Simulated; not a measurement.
**CH₃F₂OV: inputs that go wrong**

3 inputs were typed for CH₃F₂OV. Each is run as it stands; the log then has to tell whether the result can be used.

Method: the settings change from run to run; program: unnamed code, Gaussian basis.

### Step 1. The geometry

The geometry comes from an earlier relaxation with PBE0-D4 in a triple-zeta def2 set; it is a stationary point, not always the lowest conformer.

8 atoms, charge 0, spin multiplicity 1.

Atoms are counted from 1 here; the program's logs count them from 0.

Bond lengths: C1–V2 1.989 Å, C1–H6 1.092 Å, C1–H7 1.092 Å, C1–H8 1.093 Å, V2–O3 1.549 Å, V2–F4 1.723 Å, V2–F5 1.723 Å. Angles: V2–C1–H6 108.5°, V2–C1–H7 108.5°, V2–C1–H8 106.9°, H6–C1–H7 110.2°, H6–C1–H8 111.3°, H7–C1–H8 111.3°, C1–V2–O3 103.2°, C1–V2–F4 106.9°, C1–V2–F5 106.8°, O3–V2–F4 111.4°, O3–V2–F5 111.4°, F4–V2–F5 116.2°.

### Step 2. Attempt 1

File in.yaml:

```yaml
crystal:
  periodic: [false, false, false]
  atoms:
    - {symbol: Xx, position_ang: [-0.912128, 0.022605, 0.509012]}
    - {symbol: V, position_ang: [0.773789, 0.029854, -0.577521]}
    - {symbol: O, position_ang: [1.535941, -0.884559, 0.342518]}
    - {symbol: F, position_ang: [0.647987, -0.511704, -2.210991]}
    - {symbol: F, position_ang: [1.156054, 1.817604, -0.313519]}
    - {symbol: H, position_ang: [-1.185855, -0.955426, 0.483997]}
    - {symbol: H, position_ang: [-0.897157, 0.004742, 1.880860]}
    - {symbol: H, position_ang: [-1.390202, 0.587862, -0.118688]}
basis:
  gaussian: {orbitals: pcseg-2}
magnetization: {spin_polarized: true, initial_magnetization: 2}
hamiltonian: {xc: {name: rPW86-PBE}}
accuracy: high
output: {forces: true}
```

Run with:

```
$ dft run in.yaml --threads 4 --pin off --events-out ev --progress --plain --max-ram 10444MiB
```

Output:

```text
Error: YAML parse error: error: line 4 column 16: `Xx` is not an element symbol (H … Og, case-exact)
 --> <input>:4:16
  |
2 |   periodic: [false, false, false]
3 |   atoms:
4 |     - {symbol: Xx, position_ang: [-0.912128, 0.022605, 0.509012]}
  |                ^ `Xx` is not an element symbol (H … Og, case-exact)
5 |     - {symbol: V, position_ang: [0.773789, 0.029854, -0.577521]}
6 |     - {symbol: O, position_ang: [1.535941, -0.884559, 0.342518]}
  |
```

It took 0.05 s on 4 threads of AMD EPYC 9R05, shared host.

What is wrong: Refused before any calculation. An element symbol is wrong. It also asks for charge 0 and multiplicity 3, another species or state than the molecule above. Its coordinates are also moved off the relaxed structure (shortest distance 0.97 Å, against 1.09 Å), and have to be restored too. To mend it, correct the symbol, and set charge and spin to those of the species named.

### Step 3. Attempt 2

File in.yaml:

```yaml
crystal:
  periodic: [false, false, false]
  atoms:
    - {symbol: C, position_ang: [-0.903095, -0.082423, 0.476850]}
    - {symbol: V, position_ang: [0.852537, 0.057884, -0.447221]}
    - {symbol: O, position_ang: [1.733796, -0.966695, 0.308910]}
    - {symbol: F, position_ang: [0.596015, -0.421222, -2.082627]}
    - {symbol: F, position_ang: [1.416268, 1.668565, -0.206735]}
    - {symbol: H, position_ang: [-1.263749, -1.108269, 0.381695]}
    - {symbol: H, position_ang: [-0.761985, 0.172245, 1.528858]}
    - {symbol: H, position_ang: [-1.577586, 0.622916, -0.015431]}
basis:
  gaussian: {orbitals: def2-mTZVP}
hamiltonian: {xc: {name: M06-2X}}
output: {forces: true}
```

The command is unchanged.

Output:

```text
Error: YAML parse error: error: line 14 column 19: hamiltonian.xc: no functional is named "M06-2X"; the names, which are not case-sensitive, are SVWN5, SPW92, PBE, PBE0, PBEsol, revPBE, revPBE0, RPBE, rPW86-PBE, HSE06, wPBEh, LC-wPBE, HISS, HF, BLYP, B3LYP, B3LYP5, BHLYP, CAM-B3LYP, r2SCAN, r2SCANh, r2SCAN0, r2SCAN50, B97, wB97, wB97X, wB97X-V, B97M-V, wB97M-V, B2PLYP, B2GP-PLYP, PBE0-DH, PBE-QIDH
  --> <input>:14:19
   |
12 | basis:
13 |   gaussian: {orbitals: def2-mTZVP}
14 | hamiltonian: {xc: {name: M06-2X}}
   |                   ^ hamiltonian.xc: no functional is named "M06-2X"; the names, which are not case-sensitive, are SVWN5, SPW92, PBE, PBE0, PBEsol, revPBE, revPBE0, RPBE, rPW86-PBE, HSE06, wPBEh, LC-wPBE, HISS, HF, BLYP, B3LYP, B3LYP5, BHLYP, CAM-B3LYP, r2SCAN, r2SCANh, r2SCAN0, r2SCAN50, B97, wB97, wB97X, wB97X-V, B97M-V, wB97M-V, B2PLYP, B2GP-PLYP, PBE0-DH, PBE-QIDH
15 | output: {forces: true}
   |
```

Wall time 0.05 s (4 threads of AMD EPYC 9R05, shared host).

**Diagnosis.** Refused before any calculation. The method's name isn't one that the program takes here. Fix: name a functional that the program knows.

### Step 4. Attempt 3

File in.yaml:

```yaml
crystal:
  periodic: [false, false, false]
  atoms:
    - {symbol: C, position_ang: [-0.782029, -0.158531, 0.549737]}
    - {symbol: V, position_ang: [0.855798, 0.038743, -0.412710]}
    - {symbol: O, position_ang: [1.443574, -1.125031, 0.490500]}
    - {symbol: F, position_ang: [0.753312, -0.478523, -2.078888]}
    - {symbol: F, position_ang: [1.339151, 1.870225, -0.244380]}
    - {symbol: H, position_ang: [-1.114991, -1.047067, 0.362537]}
    - {symbol: H, position_ang: [-0.845120, 0.193459, 1.373174]}
    - {symbol: H, position_ang: [-1.579356, 0.561773, 0.212216]}
basis:
  gaussian: {orbitals: def2-SVPD}
total_charge: -1
magnetization: {spin_polarized: true, initial_magnetization: 1}
hamiltonian: {xc: {name: wB97M-V}, dispersion: d4}
```

Launched as before.

Output:

```text
Error: invalid value for `hamiltonian.dispersion`: no damping is tabulated for this functional; type it, or the functional that lends it
```

Wall time 0.05 s (4 threads of AMD EPYC 9R05, shared host).

**Diagnosis.** The program refused the input. The dispersion term doesn't go with the functional. It also asks for charge -1 and multiplicity 2, another species or state than the molecule above. Its coordinates are also moved off the relaxed structure (shortest distance 0.90 Å, against 1.09 Å), and have to be restored too. Cure: leave the dispersion key out, since this functional holds its own nonlocal correlation, and set charge and spin to those of the species named.

### Step 5. Summary

```tsv
attempt	level	ended	cause	time
1	rPW86-PBE/pcseg-2	refused	an element symbol is wrong	0.05 s
2	M06-2X/def2-mTZVP	refused	the method's name isn't one that the program takes here	0.05 s
3	wB97M-V/def2-SVPD	refused	the dispersion term doesn't go with the functional	0.05 s
```

In words: 3 refused. A refusal costs next to no computing time.
